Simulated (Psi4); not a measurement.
# C6H5N3 (SMILES c1ccc2[nH]nnc2c1) at HF/STO-3G

What is the vertical ionisation energy of C6H5N3 at HF/STO-3G? 

The calculation is run with Psi4 1.11.

1 further run of the same task is left out (it didn't finish). Runs told in other sessions of the task aren't counted.

**1. The system as given**

C6H5N3 has 14 atoms, charge 0, and is taken as a singlet. SMILES: `c1ccc2[nH]nnc2c1`. Geometry: relaxed at PBE0-D4/def2-TZVP.

Bond lengths: C1–C2 1.408 Å, C2–C3 1.378 Å, C3–C4 1.394 Å, C4–N5 1.355 Å, N5–N6 1.344 Å, N6–N7 1.278 Å, C4–C8 1.400 Å, N7–C8 1.372 Å, C1–C9 1.376 Å, C8–C9 1.395 Å, C1–H10 1.083 Å, C2–H11 1.084 Å, C3–H12 1.083 Å, N5–H13 1.005 Å, C9–H14 1.083 Å. Some angles: C1–C2–C3 122.1°, C2–C1–C9 121.5°, C2–C3–C4 116.1°, C3–C4–N5 134.7°, C3–C4–C8 122.3°, N5–C4–C8 102.9°, C4–N5–N6 111.0°, N5–N6–N7 109.1°, N6–N7–C8 108.5°, C4–C8–N7 108.4°.

**2. Energy and gradient at HF/STO-3G**

File job.in:

```
memory 2200 mb

molecule {
  C
  C 1 1.407642
  C 2 1.377684 1 122.07183
  C 3 1.393756 2 116.14075 1 0.00026
  N 4 1.354919 3 134.74471 2 -179.99963
  N 5 1.343605 4 110.99317 3 -179.99927
  N 6 1.278085 5 109.1353 4 -0.0009
  C 7 1.371955 6 108.53293 5 0.00026
  C 1 1.376228 2 121.49832 3 -0.00095
  H 1 1.083411 9 119.69665 8 -179.99897
  H 2 1.083832 3 119.09804 4 179.99931
  H 3 1.083043 2 121.51294 11 -0.00072
  H 5 1.004864 6 119.07891 7 -179.99837
  H 9 1.082827 1 122.08076 10 0.00021
  symmetry c1
  no_reorient
  no_com
}

set {
  basis         STO-3G
  puream        true
  e_convergence 1e-09
  d_convergence 1e-08
  scf_type      pk
}

result, w = gradient("hf", return_wfn=True)
oeprop(w, "WIBERG_LOWDIN_INDICES", "LOWDIN_CHARGES", "MULLIKEN_CHARGES", title="HF")
print_variables()
```

Launch:

```bash
$ psi4 job.in job.out -n 1
```

job.out:

```text
[...]
  Running in c1 symmetry.
[...]
  Nuclear repulsion =  409.047006080333460
[...]
  Multiplicity = 1
[...]
  Nalpha       = 31
  Nbeta        = 31
[...]
    Number of basis functions: 50
[...]
   @RHF iter   1:  -388.43467882253043   -4.83955e+00   6.48333e-03 ADIIS/DIIS
[...]
   @RHF iter  14:  -388.51396908726775   -4.14957e-12   7.83635e-09 DIIS
[...]
  @RHF Final Energy:  -388.51396908726775
   => Energetics <=
    Nuclear Repulsion Energy =            409.0470060803334604
    One-Electron Energy =               -1340.0334224005646320
    Two-Electron Energy =                 542.4724472329635319
    Total Energy =                       -388.5139690872676965
[...]
 Multipole Moments:
 ------------------------------------------------------------------------------------
     Multipole            Electronic (a.u.)      Nuclear  (a.u.)        Total (a.u.)
 ------------------------------------------------------------------------------------
 L = 1.  Multiply by 2.5417464519 to convert [e a0] to [Debye]
 Dipole X            :          0.0000291           -0.0000303           -0.0000012
 Dipole Y            :         -4.8808746            5.7469960            0.8661215
 Dipole Z            :         -0.6404373            1.8329423            1.1925050
 Magnitude           :                                                    1.4738502
[...]
  -Total Gradient:
     Atom            X                  Y                   Z
    ------   -----------------  -----------------  -----------------
       1       -0.000001582463     0.002905041815     0.011477945354
       2        0.000002354490     0.005941579734    -0.010100661971
       3       -0.000000323571    -0.015820103476    -0.000691681227
       4        0.000001695656    -0.029506532407     0.012830308114
       5       -0.000000311661    -0.005558863087    -0.041024323289
       6       -0.000000136153     0.067309287565     0.012613470924
       7       -0.000000237460     0.019649777083     0.056538742152
       8       -0.000002720683    -0.038129879693    -0.022019781957
       9        0.000002479888    -0.015520989590    -0.001021814569
      10       -0.000000576436     0.001042407333    -0.000932560868
      11       -0.000000649564     0.000094568283     0.000420303146
      12        0.000000006826     0.001142811503     0.001708764778
[...]
  Mulliken Charges: (a.u.)
   Center  Symbol    Alpha    Beta     Spin     Total
       1     C     3.03526  3.03526  0.00000 -0.07053
       2     C     3.02260  3.02260  0.00000 -0.04520
       3     C     3.03928  3.03928  0.00000 -0.07855
       4     C     2.95072  2.95072  0.00000  0.09856
       5     N     3.62584  3.62584  0.00000 -0.25169
       6     N     3.51270  3.51270  0.00000 -0.02540
       7     N     3.58423  3.58423  0.00000 -0.16846
       8     C     2.97829  2.97829  0.00000  0.04341
       9     C     3.02296  3.02296  0.00000 -0.04592
      10     H     0.46656  0.46656  0.00000  0.06687
      11     H     0.46481  0.46481  0.00000  0.07037
[...]
```

Wall time 3.3 s (1 thread of Intel Xeon 6975P-C (Granite Rapids), shared host); peak memory 0.19 GiB.

**3. The doublet cation: a single-point energy at UHF/STO-3G**

File c6h5n3.py:

```python
import psi4

psi4.set_memory('2200 MB')
psi4.set_num_threads(1)
psi4.set_output_file('c6h5n3.out', False)

molecule = psi4.geometry("""
1 2
C
C 1 1.407642
C 2 1.377684 1 122.07183
C 3 1.393756 2 116.14075 1 0.00026
N 4 1.354919 3 134.74471 2 -179.99963
N 5 1.343605 4 110.99317 3 -179.99927
N 6 1.278085 5 109.1353 4 -0.0009
C 7 1.371955 6 108.53293 5 0.00026
C 1 1.376228 2 121.49832 3 -0.00095
H 1 1.083411 9 119.69665 8 -179.99897
H 2 1.083832 3 119.09804 4 179.99931
H 3 1.083043 2 121.51294 11 -0.00072
H 5 1.004864 6 119.07891 7 -179.99837
H 9 1.082827 1 122.08076 10 0.00021
symmetry c1
""")

psi4.set_options({
    'reference': 'uhf',
    'puream': True,
    'e_convergence': 1e-09,
    'd_convergence': 1e-08,
    'scf_type': 'pk',
    'maxiter': 100,
})

energy_value, wavefunction = psi4.energy('scf/STO-3G', molecule=molecule, return_wfn=True)
print('E =', round(energy_value, 9))
for k, v in sorted(psi4.core.scalar_variables().items()):
    print(f'{k:45s} {v:18.10f}')
```

Launch:

```bash
$ python c6h5n3.py
```

c6h5n3.out:

```text
[...]
  Running in c1 symmetry.
[...]
  Nuclear repulsion =  409.047006080333347
[...]
  Multiplicity = 2
[...]
  Nalpha       = 31
  Nbeta        = 30
[...]
    Number of basis functions: 50
[...]
   @UHF iter   1:  -388.14842436857168   -4.55330e+00   7.98073e-03 ADIIS/DIIS
[...]
   @UHF iter  33:  -388.29242253493010   -2.92175e-11   9.92544e-09 DIIS
[...]
   @S^2 Observed:                1.239288692E+00
[...]
    Orbital Energies [Eh]
    ---------------------
    Alpha Occupied:
       1A    -15.774942     2A    -15.682794     3A    -15.647798
       4A    -11.359997     5A    -11.347059     6A    -11.320588
       7A    -11.313013     8A    -11.303023     9A    -11.264788
      10A     -1.656018    11A     -1.430646    12A     -1.365326
      13A     -1.244473    14A     -1.220694    15A     -1.069314
      16A     -1.062334    17A     -1.021925    18A     -0.942320
      19A     -0.891717    20A     -0.863778    21A     -0.833961
      22A     -0.813299    23A     -0.805813    24A     -0.713103
      25A     -0.710828    26A     -0.703250    27A     -0.683133
      28A     -0.658567    29A     -0.585098    30A     -0.580134
      31A     -0.490756
[...]
  @UHF Final Energy:  -388.29242253493010
   => Energetics <=
    Nuclear Repulsion Energy =            409.0470060803333467
    One-Electron Energy =               -1324.9084864577685039
    Two-Electron Energy =                 527.5690578425050035
    Total Energy =                       -388.2924225349300968
  UHF NO Occupations:
  HONO-2 :   29  A 1.9120381
  HONO-1 :   30  A 1.8701916
  HONO-0 :   31  A 1.0000000
  LUNO+0 :   32  A 0.1298084
  LUNO+1 :   33  A 0.0879619
[...]
 Multipole Moments:
 ------------------------------------------------------------------------------------
     Multipole            Electronic (a.u.)      Nuclear  (a.u.)        Total (a.u.)
 ------------------------------------------------------------------------------------
 L = 1.  Multiply by 2.5417464519 to convert [e a0] to [Debye]
 Dipole X            :          0.0000235           -0.0000303           -0.0000068
 Dipole Y            :         -4.4301393            5.7469960            1.3168567
 Dipole Z            :         -0.6270083            1.8329423            1.2059340
 Magnitude           :                                                    1.7856059
[...]
```

On the terminal:

```text
E = -388.292422535
CURRENT ENERGY                                   -388.2924225349
CURRENT REFERENCE ENERGY                         -388.2924225349
DD SOLVATION ENERGY                                 0.0000000000
HF KINETIC ENERGY                                 383.7869390710
HF POTENTIAL ENERGY                              -772.0793616059
HF TOTAL ENERGY                                  -388.2924225349
HF VIRIAL RATIO                                     2.0117395435
NUCLEAR REPULSION ENERGY                          409.0470060803
ONE-ELECTRON ENERGY                             -1324.9084864578
PCM POLARIZATION ENERGY                             0.0000000000
PE ENERGY                                           0.0000000000
SCF ITERATION ENERGY                             -388.2924225349
SCF ITERATIONS                                     33.0000000000
SCF TOTAL ENERGY                                 -388.2924225349
TWO-ELECTRON ENERGY                               527.5690578425
```

Wall time 2 s (1 thread of Intel Xeon 6975P-C (Granite Rapids), shared host); peak memory 0.19 GiB.

**4. What came out**

Level: HF/STO-3G.

| quantity | value |
| --- | --- |
| singlet C6H5N3: total energy | -388.51397 Eh |
| singlet C6H5N3: dipole moment | 3.75 D |
| singlet C6H5N3: HOMO energy | -7.32 eV |
| singlet C6H5N3: LUMO energy | 5.56 eV |
| singlet C6H5N3: HOMO–LUMO gap | 12.88 eV |
| singlet C6H5N3: largest force on an atom | 3.521 eV/Å |
| doublet cation: total energy | -388.29242 Eh |
| doublet cation: HOMO energy (highest over α and β) | -13.35 eV |
| doublet cation: LUMO energy (lowest over α and β) | -4.97 eV |
| doublet cation: ⟨S²⟩ | 1.239 |
| vertical ionisation energy (to the doublet cation) | 6.029 eV |

The vertical ionisation energy comes to 6.03 eV (582 kJ/mol). The largest force (singlet C6H5N3) is 3.52 eV/Å: too large for a shape near rest; a basis without polarisation functions on a geometry from another level can give that. The negative HOMO energy of the first species, 7.32 eV, lies 1.29 eV above that difference. In a minimal basis such a difference can be off by several eV, whatever the method. ⟨S²⟩ (doublet cation) is 1.24 where a pure doublet has 0.75: the reference is spin-contaminated.
